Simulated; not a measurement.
This script drives the program through its Python package.

`h6op2si2.py`
```python
# -*- coding: utf-8 -*-
"""Cost of removing each kind of hydrogen from H6OP2Si2, fragments frozen."""

import dft as az


def total_energy(molecule, charge=0, unpaired=0):
    calc = (
        molecule.calculation()
        .basis(gaussian="def2-SVP")
        .functional("B3LYP", dispersion="d3bj")
        .scf(lower_state_search="standard")
    )
    if charge:
        calc = calc.charge(charge)
    if unpaired:
        calc = calc.spin("collinear", total=unpaired)
    report = calc.run(threads=1).report
    if report["published_state_doubts"]:
        print("  doubts:", report["published_state_doubts"])
    return report["free_energy_ev"]

GEOMETRY = """
O    -1.65110   -0.88860    1.28670
Si   -1.20860    0.18210    0.12010
P     0.45080    1.43910    0.78030
Si    1.59040   -0.36540    0.21820
P     0.08340   -0.81570   -1.33790
H    -2.39890   -1.46940    1.07520
H    -2.36410    0.88330   -0.47100
H     0.63410    2.14540   -0.42850
H     1.62340   -1.39150    1.28480
H     2.90390   -0.03010   -0.37660
H     0.33660    0.31070   -2.15130
"""

def without(molecule, index):
    rest = az.Crystal.molecule()
    for i, site in enumerate(molecule.cartesian_sites):
        if i != index:
            rest = rest.atom(site.symbol, site.position_ang)
    return rest


def main():
    system = az.Crystal.molecule()
    for line in GEOMETRY.strip().splitlines():
        symbol, *xyz = line.split()
        system = system.atom(symbol, [float(v) for v in xyz])

    whole = total_energy(system, 0)
    hydrogen = total_energy(az.Crystal.molecule().atom("H", (0, 0, 0)), 0, 1)
    print(f"E(molecule) = {whole:.5f} eV, E(H) = {hydrogen:.5f} eV")
    for index in [5, 6, 10]:
        radical = total_energy(without(system, index), 0, 1)
        print(f"H{index}: homolysis {23.060548 * (radical + hydrogen - whole):.1f} kcal/mol")


if __name__ == "__main__":
    main()
```

It is started by `python h6op2si2.py`. How long does it take on 1 thread of Arm Neoverse V1, on a shared host, and how much memory does it need?

It took about 45 s, with a peak of 0.42 GiB, for 5 runs of the engine.

Output of `python h6op2si2.py`:
```text
E(molecule) = -36468.77547 eV, E(H) = -13.63995 eV
H5: homolysis 109.4 kcal/mol
H6: homolysis 90.5 kcal/mol
H10: homolysis 75.1 kcal/mol
```

Caveats:
- The settings weren't tested for convergence.
- The geometry is a force-field or estimated start, not a minimum of this method, and the basis set is short of its limit. All parts are taken at fixed geometry, without zero-point energy.
- b3lyp holds the VWN-RPA fit, as in Gaussian; the form of ORCA and Turbomole is b3lyp5.
